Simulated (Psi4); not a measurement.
**CH3BFNO (SMILES NC1(F)BO1) at r2SCAN/6-31G(d) (spherical functions)**

Aim: the energy change on altering one bond length of CH3BFNO at r2SCAN/6-31G* (spherical functions), from 2 runs. 

The calculation is run with Psi4 1.11.

## Step 1: Starting point

CH3BFNO has 8 atoms, charge 0, and is taken as a singlet. SMILES: `NC1(F)BO1`. The coordinates come from a PBE0-D4/def2-TZVP relaxation. This is one conformer, not always the lowest.

Bond lengths: N1–C2 1.387 Å, C2–F3 1.372 Å, C2–B4 1.510 Å, C2–O5 1.462 Å, B4–O5 1.335 Å, N1–H6 1.009 Å, N1–H7 1.013 Å, B4–H8 1.182 Å. Some angles: N1–C2–F3 113.8°, N1–C2–B4 127.1°, N1–C2–O5 115.3°, F3–C2–B4 118.6°, F3–C2–O5 108.3°, B4–C2–O5 53.3°, C2–B4–O5 61.5°, C2–O5–B4 65.2°, C2–N1–H6 112.2°, C2–N1–H7 112.6°.

## Step 2: Energy and forces at r2SCAN/6-31G(d) (spherical functions)

Input file job.json:

```json
{
  "schema_name": "qcschema_input",
  "schema_version": 1,
  "molecule": {
    "schema_name": "qcschema_molecule",
    "schema_version": 2,
    "symbols": ["N", "C", "F", "B", "O", "H", "H", "H"],
    "geometry": [-0.81447196, 2.17016148, 0.34884344, 0.10223418, -0.11565124, -0.54726469, 0.23073556, -0.25076666, -3.13373283, 0.63797154, -2.47024999, 0.97339793, 2.54527212, -0.89384046, 0.48244708, -2.72026076, 2.21116854, 0.3994881, -0.14229638, 3.66909224, -0.63532592, 0.33485947, -4.42781728, 2.00670017],
    "molecular_charge": 0,
    "molecular_multiplicity": 1,
    "fix_symmetry": "c1"
  },
  "driver": "gradient",
  "model": {
    "method": "r2scan",
    "basis": "6-31G*"
  },
  "keywords": {
    "puream": true,
    "e_convergence": 1e-09,
    "d_convergence": 1e-08,
    "scf_type": "pk",
    "dft_radial_points": 99,
    "dft_spherical_points": 590,
    "scf_properties": ["QUADRUPOLE", "DIPOLE", "LOWDIN_CHARGES"]
  }
}
```

Command:

```console
$ psi4 --qcschema job.json -n 1 --memory 2200MB
```

stdout:

```text
[...]
  Running in c1 symmetry.
[...]
  Nuclear repulsion =  167.411286307521351
[...]
  Multiplicity = 1
[...]
  Nalpha       = 19
  Nbeta        = 19
[...]
    Number of basis functions: 76
[...]
   @RKS iter   1:  -294.16656336735571   -9.66577e-02   9.85610e-03 ADIIS/DIIS
[...]
   @RKS iter  12:  -294.40510677973924   -4.49063e-12   5.09347e-09 DIIS
[...]
    Orbital Energies [Eh]
    ---------------------
    Doubly Occupied:
       1A    -24.487653     2A    -19.007096     3A    -14.178137
       4A    -10.180535     5A     -6.665272     6A     -1.166235
       7A     -1.036430     8A     -0.873350     9A     -0.599919
      10A     -0.517298    11A     -0.497024    12A     -0.472446
      13A     -0.449712    14A     -0.390324    15A     -0.370131
      16A     -0.343244    17A     -0.327040    18A     -0.247645
      19A     -0.239949
[...]
  @RKS Final Energy:  -294.40510677973924
   => Energetics <=
    Nuclear Repulsion Energy =            167.4112863075213511
    One-Electron Energy =                -735.8388025594085775
    Two-Electron Energy =                 310.5185800038939306
    DFT Exchange-Correlation Energy =     -36.4961705317459391
    Empirical Dispersion Energy =           0.0000000000000000
    VV10 Nonlocal Energy =                  0.0000000000000000
    Total Energy =                       -294.4051067797392420
[...]
 Multipole Moments:
 ------------------------------------------------------------------------------------
     Multipole            Electronic (a.u.)      Nuclear  (a.u.)        Total (a.u.)
 ------------------------------------------------------------------------------------
 L = 1.  Multiply by 2.5417464519 to convert [e a0] to [Debye]
 Dipole X            :          1.2021030           -1.9382319           -0.7361288
 Dipole Y            :         -1.9734006            2.1889004            0.2154998
 Dipole Z            :         -2.1293959            2.2175884            0.0881925
 Magnitude           :                                                    0.7720775
 L = 2.  Multiply by 1.3450342976 to convert [e a0^2] to [Debye ang]
 Quadrupole XX       :        -78.0694403           58.1401008          -19.9293395
 Quadrupole XY       :         43.3021584          -44.4223928           -1.1202345
[...]
  -Total Gradient:
     Atom            X                  Y                   Z
    ------   -----------------  -----------------  -----------------
       1       -0.001898412397    -0.002070727496    -0.007814895292
       2        0.010842614191     0.001699327313    -0.000496308514
       3       -0.001163180045     0.000515770799     0.009840922079
       4        0.007446753510     0.004195207314    -0.001477327958
       5       -0.017975918951    -0.002533260901    -0.003048568023
       6        0.004228224695    -0.000568960488     0.000837987396
       7       -0.000912802739    -0.003145552625     0.003241524702
       8       -0.000534267818     0.001905321503    -0.001025166949
[...]
```

The result, in JSON:

```text
{
 "driver": "gradient",
 "model": {
  "method": "r2scan",
  "basis": "6-31G*"
 },
 "success": true,
 "return_result": [-0.001898412396879226, -0.002070727495517566, -0.007814895291617385, 0.010842614190975985, 0.0016993273129808756, -0.0004963085138580368, -0.0011631800452926062, 0.0005157707986823655, 0.009840922078766967, 0.007446753509895487, 0.004195207313909433, -0.001477327958464586, -0.017975918950576264, -0.0025332609010807194, -0.003048568022519924, 0.004228224695406901, -0.0005689604884050693, 0.0008379873955229912, -0.0009128027394241928, -0.00314555262522781, 0.0032415247020257665, -0.0005342678177039165, 0.0019053215025726655, -0.0010251669487498921],
 "properties": {
  "calcinfo_nbasis": 76,
  "calcinfo_nmo": 76,
  "calcinfo_nalpha": 19,
  "calcinfo_nbeta": 19,
  "calcinfo_natom": 8,
  "nuclear_repulsion_energy": 167.41128630752135,
  "return_energy": -294.40510677973924,
  "return_gradient": [-0.001898412396879226, -0.002070727495517566, -0.007814895291617385, 0.010842614190975985, 0.0016993273129808756, -0.0004963085138580368, -0.0011631800452926062, 0.0005157707986823655, 0.009840922078766967, 0.007446753509895487, 0.004195207313909433, -0.001477327958464586, -0.017975918950576264, -0.0025332609010807194, -0.003048568022519924, 0.004228224695406901, -0.0005689604884050693, 0.0008379873955229912, -0.0009128027394241928, -0.00314555262522781, 0.0032415247020257665, -0.0005342678177039165, 0.0019053215025726655, -0.0010251669487498921],
  "scf_one_electron_energy": -735.8388025594086,
  "scf_two_electron_energy": 310.51858000389393,
  "scf_xc_energy": -36.49617053174594,
  "scf_dipole_moment": [-0.7361288457736053, 0.2154997534949139, 0.08819250332859951],
  "scf_total_energy": -294.40510677973924,
  "scf_total_gradient": [-0.001898412396879226, -0.002070727495517566, -0.007814895291617385, 0.010842614190975985, 0.0016993273129808756, -0.0004963085138580368, -0.0011631800452926062, 0.0005157707986823655, 0.009840922078766967, 0.007446753509895487, 0.004195207313909433, -0.001477327958464586, -0.017975918950576264, -0.0025332609010807194, -0.003048568022519924, 0.004228224695406901, -0.0005689604884050693, 0.0008379873955229912, -0.0009128027394241928, -0.00314555262522781, 0.0032415247020257665, -0.0005342678177039165, 0.0019053215025726655, -0.0010251669487498921],
  "scf_iterations": 12
 }
}
```

It took 26 s on 1 thread of Intel Xeon 6975P-C (Granite Rapids), shared host; peak memory 1.3 GiB.

## Step 3: The distorted shape: a single-point energy at r2SCAN/6-31G(d) (spherical functions)

Input file job.json:

```json
{
  "schema_name": "qcschema_input",
  "schema_version": 1,
  "molecule": {
    "schema_name": "qcschema_molecule",
    "schema_version": 2,
    "symbols": ["N", "C", "F", "B", "O", "H", "H", "H"],
    "geometry": [-0.95200245, 2.51309386, 0.48328234, 0.10223418, -0.11565124, -0.54726469, 0.23073556, -0.25076666, -3.13373283, 0.63797154, -2.47024999, 0.97339793, 2.54527212, -0.89384046, 0.48244708, -2.85779124, 2.55410092, 0.533927, -0.27982687, 4.01202462, -0.50088703, 0.33485947, -4.42781728, 2.00670017],
    "molecular_charge": 0,
    "molecular_multiplicity": 1,
    "fix_symmetry": "c1"
  },
  "driver": "energy",
  "model": {
    "method": "r2scan",
    "basis": "6-31G*"
  },
  "keywords": {
    "reference": "rks",
    "puream": true,
    "e_convergence": 1e-09,
    "d_convergence": 1e-08,
    "scf_type": "pk",
    "dft_radial_points": 99,
    "dft_spherical_points": 590,
    "scf_properties": ["MULLIKEN_CHARGES", "MAYER_INDICES", "LOWDIN_CHARGES"]
  }
}
```

Command:

```console
$ psi4 --qcschema job.json -n 1 --memory 2200MB
```

stdout:

```text
[...]
  Running in c1 symmetry.
[...]
  Nuclear repulsion =  162.172174889364385
[...]
  Multiplicity = 1
[...]
  Nalpha       = 19
  Nbeta        = 19
[...]
    Number of basis functions: 76
[...]
   @RKS iter   1:  -294.15218792751222   -3.09344e-01   9.76755e-03 DIIS/ADIIS
[...]
   @RKS iter  12:  -294.38508022431824   -4.14957e-12   6.21277e-09 DIIS
[...]
    Orbital Energies [Eh]
    ---------------------
    Doubly Occupied:
       1A    -24.500778     2A    -19.019761     3A    -14.177775
       4A    -10.198522     5A     -6.674618     6A     -1.173822
       7A     -1.044790     8A     -0.826478     9A     -0.603631
      10A     -0.507925    11A     -0.482811    12A     -0.465831
      13A     -0.448761    14A     -0.398361    15A     -0.377741
      16A     -0.342975    17A     -0.333994    18A     -0.254307
      19A     -0.228734
[...]
  @RKS Final Energy:  -294.38508022431824
   => Energetics <=
    Nuclear Repulsion Energy =            162.1721748893643849
    One-Electron Energy =                -725.3568972189434589
    Two-Electron Energy =                 305.1949088846268978
    DFT Exchange-Correlation Energy =     -36.3952667793661107
    Empirical Dispersion Energy =           0.0000000000000000
    VV10 Nonlocal Energy =                  0.0000000000000000
    Total Energy =                       -294.3850802243182443
[...]
 Multipole Moments:
 ------------------------------------------------------------------------------------
     Multipole            Electronic (a.u.)      Nuclear  (a.u.)        Total (a.u.)
 ------------------------------------------------------------------------------------
 L = 1.  Multiply by 2.5417464519 to convert [e a0] to [Debye]
 Dipole X            :          1.4227789           -2.0602217           -0.6374428
 Dipole Y            :         -2.4494138            2.4930821            0.0436683
 Dipole Z            :         -2.3088590            2.3368360            0.0279770
 Magnitude           :                                                    0.6395491
[...]
  Mulliken Charges: (a.u.)
   Center  Symbol    Alpha    Beta     Spin     Total
       1     N     3.91509  3.91509  0.00000 -0.83018
       2     C     2.74434  2.74434  0.00000  0.51131
       3     F     4.65842  4.65842  0.00000 -0.31683
       4     B     2.36537  2.36537  0.00000  0.26927
       5     O     4.17676  4.17676  0.00000 -0.35352
       6     H     0.32608  0.32608  0.00000  0.34785
       7     H     0.32805  0.32805  0.00000  0.34389
       8     H     0.48590  0.48590  0.00000  0.02821
   Total alpha = 19.00000, Total beta = 19.00000, Total charge =  0.00000
[...]
```

The result, in JSON:

```text
{
 "driver": "energy",
 "model": {
  "method": "r2scan",
  "basis": "6-31G*"
 },
 "success": true,
 "return_result": -294.38508022431824,
 "properties": {
  "calcinfo_nbasis": 76,
  "calcinfo_nmo": 76,
  "calcinfo_nalpha": 19,
  "calcinfo_nbeta": 19,
  "calcinfo_natom": 8,
  "nuclear_repulsion_energy": 162.17217488936438,
  "return_energy": -294.38508022431824,
  "scf_one_electron_energy": -725.3568972189435,
  "scf_two_electron_energy": 305.1949088846269,
  "scf_xc_energy": -36.39526677936611,
  "scf_dipole_moment": [-0.6374428460594237, 0.04366833028692163, 0.027977004987027154],
  "scf_total_energy": -294.38508022431824,
  "scf_iterations": 12
 }
}
```

It took 22 s on 1 thread of Intel Xeon 6975P-C (Granite Rapids), shared host; peak memory 1.3 GiB.

## Step 4: Summary of results

At r2SCAN/6-31G* (spherical functions):

```
                                                         quantity          value
                                        first shape: total energy  -294.40511 Eh
                                       first shape: dipole moment         1.96 D
                                         first shape: HOMO energy       -6.53 eV
                                         first shape: LUMO energy       -0.95 eV
                                       first shape: HOMO–LUMO gap        5.58 eV
                            first shape: largest force on an atom     0.947 eV/Å
                                    distorted shape: total energy  -294.38508 Eh
                                   distorted shape: dipole moment         1.63 D
                                     distorted shape: HOMO energy       -6.22 eV
                                     distorted shape: LUMO energy       -1.16 eV
                                   distorted shape: HOMO–LUMO gap        5.06 eV
energy change with the N1–C2 bond stretched from 1.387 to 1.595 Å       0.545 eV
```

**Reading.** With the N1–C2 bond stretched from 1.387 to 1.595 Å the energy rises by 0.54 eV (52.6 kJ/mol). The first shape isn't relaxed at this level, so the change isn't measured from a minimum. The largest force (first shape) is 0.95 eV/Å: the shape isn't a stationary point for this species at this level.
